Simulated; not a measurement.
# Cl2H3HfNO: molecular dynamics

Purpose: to follow the molecule's vibrations and see whether its bonds hold. The start is relaxed first. Runs: 40 steps of 4 fs at constant energy, with velocities drawn for 1000 K; 40 steps of 4 fs at constant energy, with velocities drawn for 1000 K; 81 steps of 1 fs under a Nosé-Hoover thermostat at 1000 K.

All numbers below are computed with an electronic-structure code (RKS B3LYP-D4/def2-SVP).

**1. The system as given**

Bond lengths: Hf1–Cl2 2.520 Å, Hf1–O3 2.070 Å, O3–H4 1.010 Å, Hf1–N5 2.208 Å, N5–H6 1.060 Å, N5–H7 1.060 Å, Hf1–Cl8 2.518 Å. Angles: Cl2–Hf1–O3 109.4°, Cl2–Hf1–N5 109.5°, Cl2–Hf1–Cl8 109.5°, O3–Hf1–N5 109.5°, O3–Hf1–Cl8 109.5°, N5–Hf1–Cl8 109.5°, Hf1–O3–H4 109.5°, Hf1–N5–H6 120.0°, Hf1–N5–H7 120.0°, H6–N5–H7 120.0°.

Structure file:

```xyz
8

Hf    0.0000    0.0000    0.0000
Cl    0.0000    0.0000    2.5200
O     1.9520    0.0000   -0.6893
H     2.2684   -0.9521   -0.8060
N    -1.0409    1.8034   -0.7359
H    -2.0610    1.7482   -1.0186
H    -0.5204    2.7241   -0.8065
Cl   -1.1869   -2.0563   -0.8392
```

**2. Preparing the start**

input.yaml

```yaml
crystal:
  periodic: [false, false, false]
  atoms:
    - { symbol: Hf, position_ang: [0.0, 0.0, 0.0] }
    - { symbol: Cl, position_ang: [0.0, 0.0, 2.52] }
    - { symbol: O, position_ang: [1.952, 0.0, -0.6893] }
    - { symbol: H, position_ang: [2.2684, -0.9521, -0.806] }
    - { symbol: "N", position_ang: [-1.0409, 1.8034, -0.7359] }
    - { symbol: H, position_ang: [-2.061, 1.7482, -1.0186] }
    - { symbol: H, position_ang: [-0.5204, 2.7241, -0.8065] }
    - { symbol: Cl, position_ang: [-1.1869, -2.0563, -0.8392] }
basis:
  gaussian: { orbitals: def2-SVP }
hamiltonian:
  xc: b3lyp
  dispersion: d4
relax:
  f_tol: 0.02
  max_steps: 40
```

On the command line:

```
> dft run input.yaml --threads 4 --pin off --max-ram 5120MiB --backend cpu --events-out ev --progress --plain --runs-dir out
```

The log of the run (excerpt; [...] marks lines left out):

```text
Warning: RAYON_NUM_THREADS=4 ignored (pool sized by the plan → 4); use --threads N
[...]
Functional definition: B3LYP
[...]
1150 factors; integrals over basis functions are off by at most 2.8e-4 eV
[...]
mean field -29934.96641132 eV, -1100.0897249669 hartree, gradient 6.1e-5 eV, S^2 0.000000; 0 other end points of the search recorded, 0 dependent functions left out
[...]
reference -29934.96675370 eV, -1100.0897375493 hartree; 32, 32 occupied and 79, 79 virtual orbitals, 1150 factors
relax step   1: F+E_penalty+E_count = -29935.23851759 eV  Δ(F+E_penalty+E_count) = +0.000e0 eV  max|allowed force component| = 2.135e0 eV/Å  Δτ_max = 0.0000 Å  (29 SCF iters, accepted)
[...]
relax step   7: F+E_penalty+E_count = -29936.46419650 eV  Δ(F+E_penalty+E_count) = -4.117e-3 eV  max|allowed force component| = 7.216e-2 eV/Å  Δτ_max = 0.0800 Å  (31 SCF iters, accepted)
[...]
relax step   8: F+E_penalty+E_count = -29936.46512700 eV  Δ(F+E_penalty+E_count) = -9.305e-4 eV  max|allowed force component| = 1.804e-2 eV/Å  Δτ_max = 0.0359 Å  (33 SCF iters, accepted)
1150 factors; integrals over basis functions are off by at most 3.8e-4 eV
mean field -29936.15844159 eV, -1100.1335312715 hartree, gradient 1.1e-5 eV, S^2 0.000000; 1 other end points of the search recorded, 0 dependent functions left out
[...]
reference -29936.15877802 eV, -1100.1335436352 hartree; 32, 32 occupied and 79, 79 virtual orbitals, 1150 factors
Total energy: -29936.46546344 eV, -1100.1448141162 hartree
Atom 0 at    -0.107214    -0.108445     0.009730 Å, force    -0.003803     0.018044     0.003325 eV/Å
Atom 1 at    -0.234054    -0.082489     2.386652 Å, force    -0.003111    -0.000673     0.006856 eV/Å
Atom 2 at     1.694138    -0.146896    -0.623257 Å, force     0.006676     0.002044    -0.005322 eV/Å
Atom 3 at     2.608112    -0.330626    -0.847969 Å, force     0.001233     0.002769    -0.002477 eV/Å
Atom 4 at    -0.887713     1.615545    -0.694901 Å, force    -0.001418    -0.005286     0.000648 eV/Å
Atom 5 at    -1.845197     1.930679    -0.533806 Å, force     0.003945    -0.002630     0.000754 eV/Å
Atom 6 at    -0.409719     2.315123    -1.261191 Å, force     0.004741    -0.007057     0.001016 eV/Å
Atom 7 at    -1.407153    -1.925591    -0.810757 Å, force    -0.008262    -0.007210    -0.004800 eV/Å
Dipole moment:     0.402323     0.461116    -0.413400 e Å
```

Wall time 19 s (4 threads of Arm Neoverse V1, shared host); peak memory 0.27 GiB.

Step by step:

| step | energy from step 1 (eV) | largest force component (eV/Å) |
| --- | --- | --- |
| 1 | 0.0000 | 2.1348 |
| 2 | -0.9388 | 1.3734 |
| 3 | -1.0584 | 1.0491 |
| 4 | -1.0805 | 1.3099 |
| 5 | -1.1937 | 0.4204 |
| 6 | -1.2216 | 0.1515 |
| 7 | -1.2257 | 0.0722 |
| 8 | -1.2266 | 0.0180 |

Step 1 is the start.

After: Bond lengths: Hf1–Cl2 2.380 Å, Hf1–O3 1.910 Å, O3–H4 0.959 Å, Hf1–N5 2.019 Å, N5–H6 1.021 Å, N5–H7 1.019 Å, Hf1–Cl8 2.380 Å. Angles: Cl2–Hf1–O3 112.4°, Cl2–Hf1–N5 108.6°, Cl2–Hf1–Cl8 108.9°, O3–Hf1–N5 105.4°, O3–Hf1–Cl8 112.7°, N5–Hf1–Cl8 108.7°, Hf1–O3–H4 168.7°, Hf1–N5–H6 124.8°, Hf1–N5–H7 126.8°, H6–N5–H7 108.4°.

**3. Run 1**

40 steps of 4 fs at constant energy, with velocities drawn for 1000 K, from the relaxed start.

input.yaml

```yaml
crystal:
  periodic: [false, false, false]
  atoms:
    - { symbol: Hf, position_ang: [-0.107214, -0.108445, 0.00973] }
    - { symbol: Cl, position_ang: [-0.234054, -0.082489, 2.386652] }
    - { symbol: O, position_ang: [1.694138, -0.146896, -0.623257] }
    - { symbol: H, position_ang: [2.608112, -0.330626, -0.847969] }
    - { symbol: "N", position_ang: [-0.887713, 1.615545, -0.694901] }
    - { symbol: H, position_ang: [-1.845197, 1.930679, -0.533806] }
    - { symbol: H, position_ang: [-0.409719, 2.315123, -1.261191] }
    - { symbol: Cl, position_ang: [-1.407153, -1.925591, -0.810757] }
basis:
  gaussian: { orbitals: def2-SVP }
hamiltonian:
  xc: b3lyp
  dispersion: d4
md:
  timestep: 4.0
  n_steps: 40
  ensemble: nve
  temperature: 1000.0
  initial_velocities: maxwell_boltzmann
  seed: 324450
```

On the command line:

```
> dft run input.yaml --threads 4 --pin off --max-ram 5120MiB --backend cpu --events-out ev --progress --plain --runs-dir out
```

The log of the run (excerpt; [...] marks lines left out):

```text
Warning: RAYON_NUM_THREADS=4 ignored (pool sized by the plan → 4); use --threads N
[...]
[... 1 set-up line as earlier in the session ...]
[...]
1147 factors; integrals over basis functions are off by at most 3.3e-4 eV
[...]
mean field -29936.15843521 eV, -1100.1335310371 hartree, gradient 7.7e-5 eV, S^2 0.000000; 0 other end points of the search recorded, 0 dependent functions left out
[...]
reference -29936.15877042 eV, -1100.1335433559 hartree; 32, 32 occupied and 79, 79 virtual orbitals, 1147 factors
md step     0: t =     0.00 fs  T =  1000.0 K  F+E_penalty+E_count = -29936.46512059 eV  E_kin = 0.775560 eV  conserved = -29935.68956060 eV  (27 SCF iters)
[...]
md step    10: t =    40.00 fs  T = 652053.9 K  F+E_penalty+E_count = -29910.61893155 eV  E_kin = 505.706903 eV  conserved = -29404.91202855 eV  (231 SCF iters, 135 dispersion substeps)
[...]
md step    40: t =   160.00 fs  T = 652979.7 K  F+E_penalty+E_count = -29911.41196529 eV  E_kin = 506.424924 eV  conserved = -29404.98704121 eV  (1630 SCF iters, 133 dispersion substeps)
Total energy: -29911.41276273 eV, -1099.2241443466 hartree
Atom 0 at    -0.476725    -0.503734     0.583104 Å, force     3.423374     1.802337    -1.479469 eV/Å
Atom 1 at     0.477545    -0.472083     2.859458 Å, force    -0.649302    -0.162576    -1.076841 eV/Å
Atom 2 at     0.796708     0.338426    -0.504030 Å, force    -3.170226    -2.087156     2.300979 eV/Å
Atom 3 at    55.920362    -1.924183    -5.946144 Å, force    -0.000481    -0.000234    -0.000105 eV/Å
Atom 4 at    10.609204   -23.962178   -15.968007 Å, force     0.000484     0.000224     0.000101 eV/Å
Atom 5 at  -161.919065    71.545800   114.262365 Å, force     0.000005     0.000008    -0.000004 eV/Å
Atom 6 at    14.357811   378.377924   -32.405857 Å, force    -0.000004    -0.000008     0.000004 eV/Å
Atom 7 at    -1.780153    -2.285812    -0.423143 Å, force     0.396150     0.447404     0.255334 eV/Å
Dipole moment:    -0.895464     1.207230     0.515429 e Å
```

Wall time 13 min (4 threads of Arm Neoverse V1, shared host); peak memory 0.34 GiB.

**4. What the atoms did**

The trajectory, every 3 steps (energies from step 0):

```csv
time (fs),T (K),potential energy change (meV/atom),total energy change (meV/atom)
0.0,1000,0.0,0.00
12.0,41029,1913.6,5794.21
24.0,655089,2876.3,66286.93
36.0,651950,3244.9,66351.24
48.0,653392,3080.7,66326.79
60.0,653056,3110.1,66323.66
72.0,651338,3300.5,66347.47
84.0,653053,3123.6,66336.83
96.0,652104,3213.1,66334.33
108.0,651690,3264.7,66345.79
120.0,652531,3179.8,66342.42
132.0,651490,3304.1,66365.82
144.0,652264,3208.1,66344.88
156.0,651992,3235.4,66345.85
160.0,652980,3131.6,66337.81
```

time (fs), T (K) and a bar:
```
      0.0       1000 
      8.0      11461 
     12.0      41029 ##
     20.0     654280 ##############################
     28.0     655867 ##############################
     36.0     651950 ##############################
     40.0     652054 ##############################
     48.0     653392 ##############################
     56.0     651616 ##############################
     64.0     652998 ##############################
     68.0     652004 ##############################
     76.0     651370 ##############################
     84.0     653053 ##############################
     92.0     651463 ##############################
     96.0     652104 ##############################
    104.0     652609 ##############################
    112.0     651300 ##############################
    120.0     652531 ##############################
    124.0     653312 ##############################
    132.0     651490 ##############################
    140.0     653237 ##############################
    148.0     651472 ##############################
    152.0     651368 ##############################
    160.0     652980 ##############################
```

Bonds that form or break, judged by distance (formed within 1.15 times the sum of covalent radii and held on average over 12 fs, broken when stretched by half; pairs already stretched at the start don't count as bonds):

```csv
time (fs),bond,event
8.0,O3–H4,breaks
16.0,N5–H6,breaks
20.0,N5–H7,breaks
36.0,Hf1–N5,breaks
```

On run 1: The temperature runs away to 655867 K: the integration has become unstable, and nothing after that is physical.

**5. Run 2**

40 steps of 4 fs at constant energy, with velocities drawn for 1000 K, from the relaxed start.

input.yaml: that of step 3 with these lines changed.

```diff
@@ -22,2 +22,2 @@
   initial_velocities: maxwell_boltzmann
-  seed: 324450
+  seed: 78827
```

On the command line:

```
> dft run input.yaml --threads 4 --pin off --max-ram 5120MiB --backend cpu --events-out ev --progress --plain --runs-dir out
```

The log of the run (excerpt; [...] marks lines left out):

```text
Warning: RAYON_NUM_THREADS=4 ignored (pool sized by the plan → 4); use --threads N
[...]
[... 1 set-up line as earlier in the session ...]
[...]
1147 factors; integrals over basis functions are off by at most 3.3e-4 eV
[...]
mean field -29936.15843521 eV, -1100.1335310371 hartree, gradient 7.7e-5 eV, S^2 0.000000; 0 other end points of the search recorded, 0 dependent functions left out
[...]
reference -29936.15877042 eV, -1100.1335433559 hartree; 32, 32 occupied and 79, 79 virtual orbitals, 1147 factors
md step     0: t =     0.00 fs  T =  1000.0 K  F+E_penalty+E_count = -29936.46512059 eV  E_kin = 0.775560 eV  conserved = -29935.68956060 eV  (27 SCF iters)
[...]
md step    10: t =    40.00 fs  T = 1059543.5 K  F+E_penalty+E_count = -29903.30152635 eV  E_kin = 821.739532 eV  conserved = -29081.56199409 eV  (371 SCF iters, 207 dispersion substeps)
[...]
md step    40: t =   160.00 fs  T = 1055651.6 K  F+E_penalty+E_count = -29900.30711715 eV  E_kin = 818.721171 eV  conserved = -29081.58594584 eV  (3441 SCF iters, 169 dispersion substeps)
Total energy: -29900.30793065 eV, -1098.8160492949 hartree
Atom 0 at    -3.123620    -0.728125     1.765599 Å, force     3.320785     0.670383    -0.993249 eV/Å
Atom 1 at    -0.980348     0.145702     2.487927 Å, force    -1.516095    -0.047008     1.258325 eV/Å
Atom 2 at     3.379066    15.314957   -15.521711 Å, force    -0.000192    -0.000302     0.000330 eV/Å
Atom 3 at   495.404286  -188.843749   -52.404723 Å, force    -0.000007     0.000004    -0.000002 eV/Å
Atom 4 at    -7.410325    -8.171948    12.536957 Å, force     0.000624     0.001452    -0.002078 eV/Å
Atom 5 at   -21.333325   102.624010   -97.605165 Å, force     0.000007    -0.000044     0.000043 eV/Å
Atom 6 at   158.290211    45.957214  -138.899756 Å, force     0.000005    -0.000005     0.000002 eV/Å
Atom 7 at    -1.627648    -0.888490    -0.117095 Å, force    -1.805127    -0.624481    -0.263371 eV/Å
Dipole moment:   -13.371558    -0.742084     7.120384 e Å
```

Run time: 18 min. Hardware: 4 threads of Arm Neoverse V1, shared host; peak memory 0.35 GiB.

[end of part 1 of 2]
